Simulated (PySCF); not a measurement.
# C2HfN2S2 (Hf(NCS)22+): the cost of one run

Program: PySCF 2.14.0. Level of theory: PBE0, Hf def2-SVP with ECP60, N def2-SVP, C def2-SVP, S def2-SVP; scalar-relativistic core potentials, no spin–orbit coupling. These are calculated values, not measurements.

1 further run of the same task is left out (for a known fault of the program).

## 1. Where the work starts

7 atoms, charge 2, spin multiplicity 1.

Bond lengths: Hf1–N2 2.083 Å, Hf1–N5 2.083 Å, N2–C3 1.190 Å, C3–S4 1.610 Å, N5–C6 1.190 Å, C6–S7 1.610 Å. Angles: N2–Hf1–N5 131.8°, Hf1–N2–C3 180.0°, N2–C3–S4 180.0°, Hf1–N5–C6 180.0°, N5–C6–S7 180.0°.

Coordinates:

```xyz
7
C2HfN2S2
Hf    0.0000    0.0000    0.0000
N     1.9015    0.0000    0.8510
C     2.9877    0.0000    1.3371
S     4.4572    0.0000    1.9947
N    -1.9015    0.0000    0.8510
C    -2.9877    0.0000    1.3371
S    -4.4572    0.0000    1.9947
```

Formal oxidation states: Hf +4.

## 2. SCF at the start, singlet

File run.py (the lines that set the calculation):

```python
mol = gto.M(atom='''
Hf     0.00000     0.00000     0.00000
N      1.90150     0.00000     0.85100
C      2.98770     0.00000     1.33710
S      4.45720     0.00000     1.99470
N     -1.90150     0.00000     0.85100
C     -2.98770     0.00000     1.33710
S     -4.45720     0.00000     1.99470''',
    basis={'Hf': 'def2-SVP', 'N': 'def2-SVP', 'C': 'def2-SVP', 'S': 'def2-SVP'},
    ecp={'Hf': 'def2-SVP'},
    charge=2, spin=0)
mf = dft.RKS(mol, xc='PBE0')
mf.grids.atom_grid = (50, 194)
mf = mf.density_fit()  # fitting sets: Hf def2-universal-JKFIT, N def2-universal-JKFIT, C def2-universal-JKFIT, S def2-universal-JKFIT
mf.conv_tol = 1e-08; mf.max_cycle = 55
mf.kernel(dm0)  # dm0: free metal ions and neutral atoms
```

Launch:

```console
OMP_NUM_THREADS=2 python run.py
```

Q: Estimate wall time and peak memory on 2 threads of Intel Xeon 6975P-C (Granite Rapids), shared host.

About 2.9 s, with a peak of 0.53 GiB.
